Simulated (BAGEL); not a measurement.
# AlBrCl2 (AlCl2Br): HF/3-21G (density fitting with qzvpp-jkfit)

Aim: the energy change on altering one bond length of AlBrCl2 (AlCl2Br) at HF/3-21G (density fitting with qzvpp-jkfit), from 2 runs. 

Program for the calculation: BAGEL 1.2.2.

5 further runs of the same task are left out: 2 for a known fault of the program, 1 that didn't finish, 2 set aside as unsound or not needed.

## Step 1: Starting point

AlBrCl2 has 4 atoms, charge 0, and is taken as a singlet. As SMILES, `[Cl][Al]([Cl])[Br]`. The shape comes from GFN2-xTB, which is rough for such elements, and wasn't checked as a minimum.

Bond lengths: Al1–Cl2 2.022 Å, Al1–Cl3 2.022 Å, Al1–Br4 2.255 Å. Angles: Cl2–Al1–Cl3 124.4°, Cl2–Al1–Br4 117.8°, Cl3–Al1–Br4 117.8°.

## Step 2: The energy at HF/3-21G (density fitting with qzvpp-jkfit)

calc.json reads:

```json
{ "bagel" : [

{
  "title" : "molecule",
  "basis" : "3-21g",
  "df_basis" : "qzvpp-jkfit",
  "angstrom" : true,
  "geometry" : [
    { "atom" : "Al", "xyz" : [       0.046930,       0.079720,      -0.000700 ] },
    { "atom" : "Cl", "xyz" : [       2.066630,      -0.024840,       0.012910 ] },
    { "atom" : "Cl", "xyz" : [      -1.008170,       1.804090,      -0.017320 ] },
    { "atom" : "Br", "xyz" : [      -1.105390,      -1.858970,       0.005120 ] }
  ]
},

{ "title" : "hf" },

{ "title" : "print", "file" : "orbitals.molden", "orbitals" : true }

]}
```

Launch:

```bash
$ BAGEL_NUM_THREADS=1 BAGEL calc.json > calc.out
```

The log of the run:

```text
* using 1 threads per process

  ===============================================================
  ===============================================================

  *** Geometry ***

  { "atom" : "Al", "xyz" : [      0.088685,      0.150649,     -0.001323 ] },
  { "atom" : "Cl", "xyz" : [      3.905365,     -0.046941,      0.024396 ] },
  { "atom" : "Cl", "xyz" : [     -1.905165,      3.409236,     -0.032730 ] },
  { "atom" : "Br", "xyz" : [     -2.088884,     -3.512944,      0.009675 ] },

  Number of auxiliary basis functions:      650

  Since a DF basis is specified, we compute 2- and 3-index integrals:
    o Being stored without compression. Storage requirement is 0.019 GB

  Number of basis functions:       61
  Number of electrons      :       82

    * METHOD: MOLECULE                             0.31

  *** RHF ***

  === Nuclear Repulsion ===
   437.0330346859

      * DIIS with orbital gradients will be used.

  === RHF iteration (3-21g) ===
      0      -3715.36391591          0.00763689           0.13
      1      -3715.41803234          0.00263768           0.13
      2      -3715.42341953          0.00036370           0.13
      3      -3715.42358732          0.00005773           0.13
      4      -3715.42359093          0.00001254           0.13
      5      -3715.42359113          0.00000344           0.13
      6      -3715.42359114          0.00000058           0.13
      7      -3715.42359114          0.00000010           0.13
      8      -3715.42359114          0.00000003           0.13
      9      -3715.42359114          0.00000001           0.13
    * SCF iteration converged.

    * Permanent dipole moment:
           (    0.004505,     0.003748,     0.001541) a.u.

    * METHOD: HF                                   1.51

    * METHOD: PRINT                                0.01

  ===============================================================
```

It took 2 s on 1 thread of Arm Neoverse V2, shared host; peak memory 0.13 GiB.

## Step 3: The distorted shape, same level

input.json reads:

```json
{ "bagel" : [

{
  "title" : "molecule",
  "basis" : "3-21g",
  "df_basis" : "qzvpp-jkfit",
  "angstrom" : true,
  "geometry" : [
    { "atom" : "Al", "xyz" : [       0.574461,      -0.782434,       0.007610 ] },
    { "atom" : "Cl", "xyz" : [       2.594161,      -0.886994,       0.021220 ] },
    { "atom" : "Cl", "xyz" : [      -1.008170,       1.804090,      -0.017320 ] },
    { "atom" : "Br", "xyz" : [      -0.577859,      -2.721124,       0.013430 ] }
  ]
},

{
  "title" : "hf"
},

{
  "title" : "print",
  "file" : "orbitals.molden",
  "orbitals" : true
}

]}
```

Launch:

```bash
$ BAGEL_NUM_THREADS=1 BAGEL input.json > input.out
```

The log of the run:

```text
* using 1 threads per process

  ===============================================================
  ===============================================================

  *** Geometry ***

  { "atom" : "Al", "xyz" : [      1.085574,     -1.478586,      0.014381 ] },
  { "atom" : "Cl", "xyz" : [      4.902254,     -1.676176,      0.040100 ] },
  { "atom" : "Cl", "xyz" : [     -1.905165,      3.409236,     -0.032730 ] },
  { "atom" : "Br", "xyz" : [     -1.091995,     -5.142179,      0.025379 ] },

  Number of auxiliary basis functions:      650

  Since a DF basis is specified, we compute 2- and 3-index integrals:
    o Being stored without compression. Storage requirement is 0.019 GB

  Number of basis functions:       61
  Number of electrons      :       82

    * METHOD: MOLECULE                             0.31

  *** RHF ***

  === Nuclear Repulsion ===
   392.3565931696

      * DIIS with orbital gradients will be used.

  === RHF iteration (3-21g) ===
      0      -3715.24163544          0.00996004           0.13
      1      -3715.32590669          0.00476621           0.13
      2      -3715.34551395          0.00073332           0.13
      3      -3715.34623693          0.00021651           0.13
      4      -3715.34632064          0.00007993           0.13
      5      -3715.34633351          0.00002250           0.13
      6      -3715.34633476          0.00000352           0.13
      7      -3715.34633478          0.00000100           0.13
      8      -3715.34633478          0.00000027           0.13
      9      -3715.34633478          0.00000011           0.13
     10      -3715.34633479          0.00000004           0.13
     11      -3715.34633478          0.00000001           0.13
     12      -3715.34633478          0.00000001           0.13
    * SCF iteration converged.

    * Permanent dipole moment:
           (   -0.815471,     1.545899,    -0.012817) a.u.

    * METHOD: HF                                   1.88

    * METHOD: PRINT                                0.01

  ===============================================================
```

It took 2.4 s on 1 thread of Arm Neoverse V2, shared host; peak memory 0.13 GiB.

## Step 4: Results

At HF/3-21G (density fitting with qzvpp-jkfit):

| quantity | value |
| --- | --- |
| first shape: total energy | -3715.42359 Eh |
| first shape: dipole moment | 0.02 D |
| first shape: HOMO energy | -11.90 eV |
| first shape: LUMO energy | 1.11 eV |
| first shape: HOMO–LUMO gap | 13.01 eV |
| distorted shape: total energy | -3715.34633 Eh |
| distorted shape: dipole moment | 4.44 D |
| distorted shape: HOMO energy | -11.20 eV |
| distorted shape: LUMO energy | -1.53 eV |
| distorted shape: HOMO–LUMO gap | 9.67 eV |
| energy change with the Al1–Cl3 bond stretched from 2.022 to 3.032 Å | 2.102 eV |

In words: With the Al1–Cl3 bond stretched from 2.022 to 3.032 Å the energy rises by 2.10 eV (48 kcal/mol). The first shape isn't relaxed at this level, so the change isn't measured from a minimum.
